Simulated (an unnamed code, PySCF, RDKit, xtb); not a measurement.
# Solving CH6FNSi, step by step

Given the formula CH6FNSi and nothing else, which arrangement of the atoms is the most stable in the gas at 298.15 K, and what are its properties?

The funnel: GFN2-xTB relaxations, single points with a density functional, relaxations at PBE0-D3(BJ)/pcseg-1, harmonic vibrations, and a last energy at a higher level. All values are calculated.

4 further runs of the same task are left out: 4 set aside as unsound or not needed.

**1. Candidates**

All bonding patterns within simple valence rules are listed by program: one Lewis structure each, at most two rings and one unusual centre or charged pair. O–O, O–halogen and N–halogen bonds and N–N–N chains are not drawn. That gives 15 candidates.

c309 [CH2-][NH2+][SiH2]F; c385 C[Si-]([NH3+])F; c450 FC[NH2+][SiH2-]; c487 [NH3+][SiH-]CF; c503 [NH3+][C-](F)[SiH3]; c551 C=[Si@H-]([NH3+])F; c641 N[SiH2]CF; c643 F[CH-][NH2+][SiH3]; c649 NC[SiH2]F; c715 CN[SiH2]F; c742 C[Si@H](N)F; c764 N[C@H](F)[SiH3]; c870 [NH3+][CH-][SiH2]F; c888 FCN[SiH3]; c935 C[NH2+][SiH-]F.

Candidates are built by distance geometry, with a force field where one applies, in up to four conformers (letters a to d). 1 start with atoms placed at random is added, to find patterns that the rules miss.

**2. Search with GFN2-xTB**

All 26 starts are relaxed the same way. One of them, c097 (atoms placed at random), in full:

start.xyz reads:

```xyz
10
c097
C     -0.275420     1.134580     0.085440
F     -0.394080    -1.438330     0.889460
N     -1.143870     1.539040    -1.769100
Si    -0.944000    -0.425430    -0.103050
H     -1.566620    -0.552190    -1.585990
H      0.029460     2.088550     0.417590
H     -2.327730    -0.923480    -0.527570
H      0.383670    -1.374960     1.708010
H     -0.082360     0.739770     1.365250
H     -0.006730     1.473200    -0.759510
```

Command:

```console
$ xtb start.xyz --gfn 2 --opt
```

The program printed, shortened:

```text
* xtb version 6.7.1
[...]
          :  # basis functions                  28          :
[...]
          :  # electrons                        26          :
[...]
          :  Hamiltonian                  GFN2-xTB          :
[...]
          :  net charge                          0          :
          :  unpaired electrons                  0          :
[...]
   *** convergence criteria satisfied after 24 iterations ***
[...]
   *** GEOMETRY OPTIMIZATION CONVERGED AFTER 58 ITERATIONS ***
[...]
   *** convergence criteria satisfied after 3 iterations ***
[...]
         ::                     SUMMARY                     ::
         :::::::::::::::::::::::::::::::::::::::::::::::::::::
         :: total energy             -14.666214858640 Eh    ::
         :: gradient norm              0.000723338331 Eh/a0 ::
         :: HOMO-LUMO gap              5.487885501383 eV    ::
         ::.................................................::
         :: SCC energy               -14.796214734963 Eh    ::
         :: -> isotropic ES            0.035474571871 Eh    ::
         :: -> anisotropic ES          0.004048649848 Eh    ::
         :: -> anisotropic XC          0.004752594797 Eh    ::
         :: -> dispersion             -0.004742636518 Eh    ::
         :: repulsion energy           0.129999876322 Eh    ::
         :: add. restraining           0.000000000000 Eh    ::
         :: total charge               0.000000000000 e     ::
         :::::::::::::::::::::::::::::::::::::::::::::::::::::
[...]
        13        2.0000           -0.3755573             -10.2194 (HOMO)
        14                         -0.1738813              -4.7316 (LUMO)
[...]
          | TOTAL ENERGY              -14.666214858640 Eh   |
          | GRADIENT NORM               0.000723338331 Eh/α |
          | HOMO-LUMO GAP               5.487885501383 eV   |
           -------------------------------------------------
[...]
```

**3. What the search left**

26 of the 26 relaxations converged; 5 ended on a minimum already found. 21 distinct structures remain:

| label | start | SMILES after | spin | energy (kcal/mol) | note |
| --- | --- | --- | --- | --- | --- |
| c715a | drawn | CN[SiH2]F | singlet | 0.0 |  |
| c715b | drawn | CN[SiH2]F | singlet | 0.9 |  |
| c097 | random | CN[SiH2]F | singlet | 1.6 |  |
| c742a | drawn | C[Si@H](N)F | singlet | 6.9 |  |
| c649c | drawn | NC[SiH2]F | singlet | 27.7 |  |
| c649a | drawn | NC[SiH2]F | singlet | 27.9 |  |
| c649b | drawn | NC[SiH2]F | singlet | 27.9 |  |
| c649d | drawn | NC[SiH2]F | singlet | 28.9 |  |
| c888b | drawn | FCN[SiH3] | singlet | 37.9 |  |
| c641a | drawn | N[SiH2]CF | singlet | 50.3 |  |
| c641b | drawn | N[SiH2]CF | singlet | 51.4 |  |
| c935a | drawn | [CH3][NH2][SiH][F] ‡ | singlet | 58.9 |  |
| c935b | drawn | [CH3][NH2][SiH][F] ‡ | singlet | 60.2 |  |
| c385a | drawn | [CH3][Si]([NH3])[F] ‡ | singlet | 61.5 | loosely bound |
| c643a | drawn | N[C@H](F)[SiH3] | singlet | 63.1 | bonds changed |
| c551a | drawn | [CH2][SiH]([NH3])[F] ‡ | singlet | 66.7 |  |
| c870a | drawn | [NH3+][CH-][SiH2]F | singlet | 84.1 |  |
| c450a | drawn | [F][CH2][NH2][SiH2] ‡ | singlet | 105.4 | loosely bound |
| c487a | drawn | [NH3][SiH][CH2][F] ‡ | singlet | 107.4 |  |
| c450b | drawn | [NH2][CH2][F].[SiH2] ‡ | singlet | 111.0 | fell apart |
| c503a | drawn | [NH3+][C-](F)[SiH3] | singlet | 125.8 |  |

‡ marks the bonded skeleton alone, with all bonds drawn single: no Lewis structure was assigned that passes a check against the bond lengths.

**4. Second filter: single points**

A choice of the minima (the low ones first, few conformers of a pattern, up to a cap) and the lowest that fell apart get a single point at r2SCAN-D4/def2-SVP on the tight-binding geometry, and one at HF/STO-3G for comparison. The lowest singlets are also tried as triplets at the same geometry (label ending in t). Within 30 kcal/mol but not screened, among others: c097, c649b, c649d. The first, c715a:

input.yaml reads:

```yaml
crystal:
  periodic: [false, false, false]
  atoms:
    - {symbol: C, position_ang: [2.059176, 0.017122, -1.329546]}
    - {symbol: F, position_ang: [-0.772210, -2.558742, -0.198660]}
    - {symbol: N, position_ang: [0.968395, -0.917439, -1.206961]}
    - {symbol: Si, position_ang: [0.505704, -1.689033, 0.245493]}
    - {symbol: H, position_ang: [2.160190, 0.565999, -0.395797]}
    - {symbol: H, position_ang: [3.013992, -0.477847, -1.539872]}
    - {symbol: H, position_ang: [1.857014, 0.729031, -2.132106]}
    - {symbol: H, position_ang: [0.774177, -1.393606, -2.075720]}
    - {symbol: H, position_ang: [0.059190, -0.683585, 1.196646]}
    - {symbol: H, position_ang: [1.423875, -2.669230, 0.820961]}
basis:
  gaussian:
    orbitals: def2-SVP
hamiltonian:
  xc: r2scan
  dispersion: d4
scf:
  lower_state_search: off
```

Command:

```console
$ dft run input.yaml --threads 1 --pin off --max-ram 2610MiB --events-out events.jsonl --progress --plain --runs-dir runs
```

The program printed, shortened:

```text
Warning: RAYON_NUM_THREADS=1 ignored (pool sized by the plan → 1); use --threads N
Functional definition: r2SCAN
  name "r2SCAN"
[...]
1022 factors; their error is unknown
[...]
mean field -13211.06462589 eV, -485.4976702204 hartree, gradient 3.6e-6 eV, S^2 0.000000; 0 other end points of the search recorded, 0 dependent functions left out
reference -13211.06463545 eV, -485.4976705714 hartree; 21, 21 occupied and 69, 69 virtual orbitals, 1022 factors
Total energy: -13211.10488999 eV, -485.4991498986 hartree
Checks for a lower state left out: stability, starts, cluster_reference, orbital_swaps, neighbouring_geometries, increment
```

Run time: 1.6 s. Hardware: 1 thread of AMD EPYC 9R45 (Zen 5), shared host.

Relative energies in kcal/mol, each column from its lowest structure that stays in one piece:

| label | SMILES | spin | GFN2-xTB | HF/STO-3G | r2SCAN-D4/def2-SVP |
| --- | --- | --- | --- | --- | --- |
| c742a | C[Si@H](N)F | singlet | 6.9 | 0.0 | 0.0 |
| c715b | CN[SiH2]F | singlet | 0.9 | 17.1 | 22.5 |
| c715a | CN[SiH2]F | singlet | 0.0 | 17.6 | 24.0 |
| c649a | NC[SiH2]F | singlet | 27.9 | 28.5 | 39.1 |
| c649c | NC[SiH2]F | singlet | 27.7 | 30.6 | 39.2 |
| c385a | [CH3][Si]([NH3])[F] ‡ | singlet | 61.5 | 44.6 | 40.9 |
| c742at | C[Si@H](N)F | triplet | – | – | 158.4 |
| c715bt | CN[SiH2]F | triplet | – | – | 161.8 |

‡ marks the bonded skeleton alone, with all bonds drawn single: no Lewis structure was assigned that passes a check against the bond lengths.

Measured from c742a, GFN2-xTB misplaces c715a by 31 kcal/mol against r2SCAN-D4/def2-SVP, so minima dropped on its energies alone could hide the lowest isomer.

**5. Refinement at PBE0-D3(BJ)/pcseg-1**

3 candidates are relaxed at PBE0-D3(BJ)/pcseg-1 (chosen among the lowest in one piece). The first, c742a:

input.yaml reads:

```yaml
crystal:
  periodic: [false, false, false]
  atoms:
    - {symbol: C, position_ang: [0.522990, -0.425383, 0.373221]}
    - {symbol: F, position_ang: [-1.763748, -0.138996, 2.019754]}
    - {symbol: "N", position_ang: [-1.906714, 0.958195, -0.514990]}
    - {symbol: Si, position_ang: [-1.360541, -0.341447, 0.458265]}
    - {symbol: H, position_ang: [0.863334, -0.628003, -0.636709]}
    - {symbol: H, position_ang: [0.900987, -1.216253, 1.014005]}
    - {symbol: H, position_ang: [0.981814, 0.504870, 0.698195]}
    - {symbol: H, position_ang: [-2.081305, -1.546541, 0.084019]}
    - {symbol: H, position_ang: [-2.880993, 1.207957, -0.526635]}
    - {symbol: H, position_ang: [-1.330426, 1.765631, -0.680684]}
basis:
  gaussian: {orbitals: pcseg-1.json}
magnetization: {spin_polarized: false, initial_magnetization: 0}
hamiltonian: {xc: {name: PBE0}, dispersion: d3bj}
scf: {lower_state_search: off}
relax: {f_tol: 0.003}
```

The basis set pcseg-1 is read from a file made from the Basis Set Exchange's data (not shown).

Command:

```console
$ dft run input.yaml --threads 1 --pin off --max-ram 2610MiB --events-out events.jsonl --progress --plain --runs-dir runs
```

The program printed, shortened:

```text
Warning: RAYON_NUM_THREADS=1 ignored (pool sized by the plan → 1); use --threads N
[...]
Functional definition: PBE0
  name "PBE0"
[...]
969 factors; integrals over basis functions are off by at most 3.0e-4 eV
[...]
mean field -13211.66826871 eV, -485.5198536846 hartree, gradient 8.5e-6 eV, S^2 0.000000; 0 other end points of the search recorded, 0 dependent functions left out
[...]
Atom 6 at     0.991795     0.496539     0.654191 Å, force    -0.000434    -0.000248     0.000021 eV/Å
Atom 7 at    -2.073042    -1.527686     0.060979 Å, force     0.000217    -0.000442    -0.000244 eV/Å
Atom 8 at    -2.866905     1.088625    -0.716237 Å, force    -0.000015    -0.000085     0.000228 eV/Å
Atom 9 at    -1.414491     1.880741    -0.496210 Å, force    -0.000249    -0.000043     0.000066 eV/Å
Dipole moment:     0.090531     0.203793    -0.349884 e Å
Checks for a lower state left out: stability, starts, cluster_reference, orbital_swaps, neighbouring_geometries, increment
```

Run time: 15 s. Hardware: 1 thread of AMD EPYC 9R45 (Zen 5), shared host.

Energy change by step (eV): 0.0000, -0.0414, -0.0511, -0.0530, -0.0540, -0.0558, -0.0565, -0.0571, -0.0572, -0.0572, -0.0572.

After the run. Bond lengths: C1–Si4 1.854 Å, F2–Si4 1.643 Å, N3–Si4 1.712 Å, C1–H5 1.096 Å, C1–H6 1.096 Å, C1–H7 1.098 Å, Si4–H8 1.485 Å, N3–H9 1.013 Å, N3–H10 1.013 Å. Some angles: C1–Si4–F2 106.4°, C1–Si4–N3 109.9°, F2–Si4–N3 113.2°, C1–Si4–H8 114.6°, F2–Si4–H8 105.3°, N3–Si4–H8 107.4°, Si4–C1–H5 110.8°, Si4–C1–H6 110.8°, Si4–C1–H7 110.8°, Si4–N3–H9 120.5°.

**6. The relaxed candidates**

| label | spin | r2SCAN-D4/def2-SVP (kcal/mol) | PBE0-D3(BJ)/pcseg-1, relaxed (kcal/mol) | time | note |
| --- | --- | --- | --- | --- | --- |
| c742a | singlet | 0.0 | 0.0 | 15 s |  |
| c715a | singlet | 24.0 | 19.5 | 21 s | same minimum as c715b |
| c715b | singlet | 22.5 | 19.5 | 24 s |  |

c742a: Bond lengths: C1–Si4 1.854 Å, F2–Si4 1.643 Å, N3–Si4 1.712 Å, C1–H5 1.096 Å, C1–H6 1.096 Å, C1–H7 1.098 Å, Si4–H8 1.485 Å, N3–H9 1.013 Å, N3–H10 1.013 Å. Some angles: C1–Si4–F2 106.4°, C1–Si4–N3 109.9°, F2–Si4–N3 113.2°, C1–Si4–H8 114.6°, F2–Si4–H8 105.3°, N3–Si4–H8 107.4°, Si4–C1–H5 110.8°, Si4–C1–H6 110.8°, Si4–C1–H7 110.8°, Si4–N3–H9 120.5°.

c715a: Bond lengths: C1–N3 1.449 Å, F2–Si4 1.640 Å, N3–Si4 1.705 Å, C1–H5 1.096 Å, C1–H6 1.098 Å, C1–H7 1.100 Å, N3–H8 1.013 Å, Si4–H9 1.485 Å, Si4–H10 1.484 Å. Some angles: C1–N3–Si4 126.0°, F2–Si4–N3 114.6°, C1–N3–H8 114.0°, Si4–N3–H8 117.8°, N3–C1–H5 109.4°, N3–C1–H6 111.0°, N3–C1–H7 113.0°, F2–Si4–H9 105.2°, F2–Si4–H10 106.1°, N3–Si4–H9 108.5°.

c715b: Bond lengths: C1–N3 1.449 Å, F2–Si4 1.640 Å, N3–Si4 1.705 Å, C1–H5 1.096 Å, C1–H6 1.100 Å, C1–H7 1.098 Å, N3–H8 1.013 Å, Si4–H9 1.485 Å, Si4–H10 1.484 Å. Some angles: C1–N3–Si4 126.0°, F2–Si4–N3 114.6°, C1–N3–H8 114.0°, Si4–N3–H8 117.8°, N3–C1–H5 109.4°, N3–C1–H6 113.0°, N3–C1–H7 111.0°, F2–Si4–H9 105.1°, F2–Si4–H10 106.1°, N3–Si4–H9 108.5°.

**7. Harmonic analysis of the finalists**

The lowest few in one piece go on as finalists. Harmonic vibrations at PBE0-D3(BJ)/pcseg-1 test each finalist and give the zero-point energy and the thermal terms. The first, c742a:

input.yaml reads:

```yaml
crystal:
  periodic: [false, false, false]
  atoms:
    - {symbol: C, position_ang: [0.510891, -0.447342, 0.366477]}
    - {symbol: F, position_ang: [-1.692106, -0.103956, 2.066472]}
    - {symbol: "N", position_ang: [-1.881054, 0.981477, -0.509580]}
    - {symbol: Si, position_ang: [-1.335064, -0.307404, 0.475428]}
    - {symbol: H, position_ang: [0.823494, -0.693759, -0.655049]}
    - {symbol: H, position_ang: [0.881881, -1.227206, 1.041970]}
    - {symbol: H, position_ang: [0.991795, 0.496539, 0.654191]}
    - {symbol: H, position_ang: [-2.073042, -1.527686, 0.060979]}
    - {symbol: H, position_ang: [-2.866905, 1.088625, -0.716237]}
    - {symbol: H, position_ang: [-1.414491, 1.880741, -0.496210]}
basis:
  gaussian: {orbitals: pcseg-1.json}
hamiltonian: {xc: pbe0, dispersion: d3bj}
scf: {lower_state_search: off}
phonons: {}
```

The basis set pcseg-1 is read from a file made from the Basis Set Exchange's data (not shown).

Command:

```console
$ dft run input.yaml --threads 1 --pin off --max-ram 2610MiB --events-out events.jsonl --progress --plain --runs-dir runs
```

The program printed, shortened:

```text
Warning: RAYON_NUM_THREADS=1 ignored (pool sized by the plan → 1); use --threads N
Functional definition: PBE0
  name "PBE0"
[...]
973 factors; integrals over basis functions are off by at most 3.2e-4 eV
[...]
mean field -13211.72540216 eV, -485.5219533002 hartree, gradient 8.4e-6 eV, S^2 0.000000; 0 other end points of the search recorded, 0 dependent functions left out
[...]
Atom 9 at    -1.414491     1.880741    -0.496210 Å, force    -0.000202    -0.000050     0.000063 eV/Å
Dipole moment:     0.090530     0.203794    -0.349886 e Å
Vibrations: 136.50 203.77 252.83 291.50 319.20 429.62 634.62 688.14 778.03 806.30 844.86 894.78 915.88 948.77 1294.07 1447.41 1450.77 1563.07 2293.65 3069.09 3167.74 3179.22 3596.55 3696.41 cm⁻¹, zero-point energy 2.039713 eV
Checks for a lower state left out: stability, starts, cluster_reference, orbital_swaps, neighbouring_geometries, increment
```

Run time: 65 s. Hardware: 1 thread of AMD EPYC 9R45 (Zen 5), shared host.

**8. Thermal terms of the finalists**

At 298.15 K and 1 atm, ideal gas, rigid rotor and harmonic oscillator:

| label | SMILES | spin | point group | lowest mode (cm⁻¹) | zero-point (kcal/mol) | G − E (kcal/mol) |
| --- | --- | --- | --- | --- | --- | --- |
| c742a | C[Si@H](N)F | singlet | C1 | 136 | 47.0 | 28.4 |
| c715b | CN[SiH2]F | singlet | C1 | 103 | 47.3 | 28.6 |

Chiral structures get −RT ln 2 for their mirror image.

**9. The final energy**

Each finalist gets a single point at CCSD(T)/def2-SVP + MP2/def2-TZVPP - MP2/def2-SVP.

c742a, CCSD(T)/def2-SVP:

Edit input.yaml of step 7 so:

```diff
@@ -5,3 +5,3 @@
     - {symbol: F, position_ang: [-1.692106, -0.103956, 2.066472]}
-    - {symbol: "N", position_ang: [-1.881054, 0.981477, -0.509580]}
+    - {symbol: N, position_ang: [-1.881054, 0.981477, -0.509580]}
     - {symbol: Si, position_ang: [-1.335064, -0.307404, 0.475428]}
@@ -14,5 +14,3 @@
 basis:
-  gaussian: {orbitals: pcseg-1.json}
-hamiltonian: {xc: pbe0, dispersion: d3bj}
-scf: {lower_state_search: off}
-phonons: {}
+  gaussian: {orbitals: def2-SVP}
+correlation: {method: ccsd_t, frozen_orbitals: {Si: 5, F: 1, C: 1, "N": 1, H: 0}}
```

Command:

```console
$ dft run input.yaml --threads 1 --pin off --max-ram 2610MiB --events-out events.jsonl --progress --plain --runs-dir runs
```

The program printed, shortened:

```text
Warning: RAYON_NUM_THREADS=1 ignored (pool sized by the plan → 1); use --threads N
Functional definition: HF
  name "HF"
[...]
894 factors; integrals over basis functions are off by at most 1.3e-3 eV
[...]
mean field -13171.58733863 eV, -484.0469066719 hartree, gradient 1.4e-6 eV, S^2 0.000000; 0 other end points of the search recorded, 0 dependent functions left out
8 core orbitals not correlated: weight in the atoms' cores, before any rotation towards them, 1.000 or more for the frozen orbitals, at most 0.000 for the correlated occupied ones
reference -13171.58733863 eV, -484.0469066719 hartree; 13, 13 occupied and 69, 69 virtual orbitals, 894 factors
second order -16.34183896 eV of doubles, -0.00000000 eV of singles
cycle   1  -16.97088794 eV  change   -6.3e-1 eV  update   8.4e-2
[...]
cycle   8  -17.43810317 eV  change    3.0e-5 eV  update   3.1e-5
perturbative correction -0.37642429 eV, -0.0138333375 hartree
Total energy: -13189.40186609 eV, -484.7015784811 hartree
```

Wall time 3.3 s (1 thread of AMD EPYC 9R45 (Zen 5), shared host).

**10. c742a at MP2/def2-TZVPP**

input.yaml reads:

```yaml
crystal:
  periodic: [false, false, false]
  atoms:
    - symbol: C
      position_ang: [0.510891, -0.447342, 0.366477]
    - symbol: F
      position_ang: [-1.692106, -0.103956, 2.066472]
    - symbol: "N"
      position_ang: [-1.881054, 0.981477, -0.509580]
    - symbol: Si
      position_ang: [-1.335064, -0.307404, 0.475428]
    - symbol: H
      position_ang: [0.823494, -0.693759, -0.655049]
    - symbol: H
      position_ang: [0.881881, -1.227206, 1.041970]
    - symbol: H
      position_ang: [0.991795, 0.496539, 0.654191]
    - symbol: H
      position_ang: [-2.073042, -1.527686, 0.060979]
    - symbol: H
      position_ang: [-2.866905, 1.088625, -0.716237]
    - symbol: H
      position_ang: [-1.414491, 1.880741, -0.496210]
basis:
  gaussian: {orbitals: def2-TZVPP}
magnetization: {spin_polarized: false}
correlation: {method: mp2, frozen_orbitals: {Si: 5, F: 1, C: 1, "N": 1, H: 0}}
```

Command:

```console
$ dft run input.yaml --threads 1 --pin off --max-ram 2610MiB --events-out events.jsonl --progress --plain --runs-dir runs
```

The program printed, shortened:

```text
Warning: RAYON_NUM_THREADS=1 ignored (pool sized by the plan → 1); use --threads N
Functional definition: HF
  name "HF"
[...]
1279 factors; integrals over basis functions are off by at most 1.3e-3 eV
[...]
mean field -13181.18071781 eV, -484.3994568544 hartree, gradient 9.4e-7 eV, S^2 0.000000; 0 other end points of the search recorded, 0 dependent functions left out
8 core orbitals not correlated: weight in the atoms' cores, before any rotation towards them, 1.000 or more for the frozen orbitals, at most 0.000 for the correlated occupied ones
reference -13181.18071781 eV, -484.3994568544 hartree; 13, 13 occupied and 198, 198 virtual orbitals, 1279 factors
second order -20.92137561 eV of doubles, -0.00000000 eV of singles
Total energy: -13202.10209342 eV, -485.1683032269 hartree
```

It took 2.9 s on 1 thread of AMD EPYC 9R45 (Zen 5), shared host.

**11. c715b at CCSD(T)/def2-SVP**

input.yaml reads:

```yaml
basis:
  gaussian: {orbitals: def2-SVP}
crystal:
  periodic: [false, false, false]
  atoms:
    - symbol: C
      position_ang: [-1.478676, 1.222549, 0.518022]
    - symbol: F
      position_ang: [1.203480, -1.202551, 0.923919]
    - symbol: "N"
      position_ang: [-0.840943, 0.253052, -0.349617]
    - symbol: Si
      position_ang: [-0.227287, -1.264878, 0.125492]
    - symbol: H
      position_ang: [-1.888485, 0.710402, 1.396493]
    - symbol: H
      position_ang: [-0.787406, 1.998163, 0.878191]
    - symbol: H
      position_ang: [-2.316902, 1.714421, 0.008117]
    - symbol: H
      position_ang: [-0.523792, 0.635715, -1.232701]
    - symbol: H
      position_ang: [-1.179992, -1.879347, 1.084057]
    - symbol: H
      position_ang: [0.022203, -2.055369, -1.105319]
correlation: {method: ccsd_t, frozen_orbitals: {Si: 5, F: 1, C: 1, "N": 1, H: 0}}
```

Command:

```console
$ dft run input.yaml --threads 1 --pin off --max-ram 2610MiB --events-out events.jsonl --progress --plain --runs-dir runs
```

The program printed, shortened:

```text
Warning: RAYON_NUM_THREADS=1 ignored (pool sized by the plan → 1); use --threads N
Functional definition: HF
  name "HF"
[...]
892 factors; integrals over basis functions are off by at most 1.2e-3 eV
[...]
mean field -13170.84593154 eV, -484.0196604639 hartree, gradient 3.6e-6 eV, S^2 0.000000; 0 other end points of the search recorded, 0 dependent functions left out
8 core orbitals not correlated: weight in the atoms' cores, before any rotation towards them, 1.000 or more for the frozen orbitals, at most 0.000 for the correlated occupied ones
reference -13170.84593154 eV, -484.0196604639 hartree; 13, 13 occupied and 69, 69 virtual orbitals, 892 factors
second order -16.29462198 eV of doubles, -0.00000000 eV of singles
cycle   1  -16.93299006 eV  change   -6.4e-1 eV  update   8.8e-2
[...]
cycle   9  -17.44253181 eV  change   -8.0e-6 eV  update   1.4e-5
perturbative correction -0.38223298 eV, -0.0140468030 hartree
Total energy: -13188.67069633 eV, -484.6747084882 hartree
```

Wall time 3.6 s (1 thread of AMD EPYC 9R45 (Zen 5), shared host).

[end of part 1 of 2]
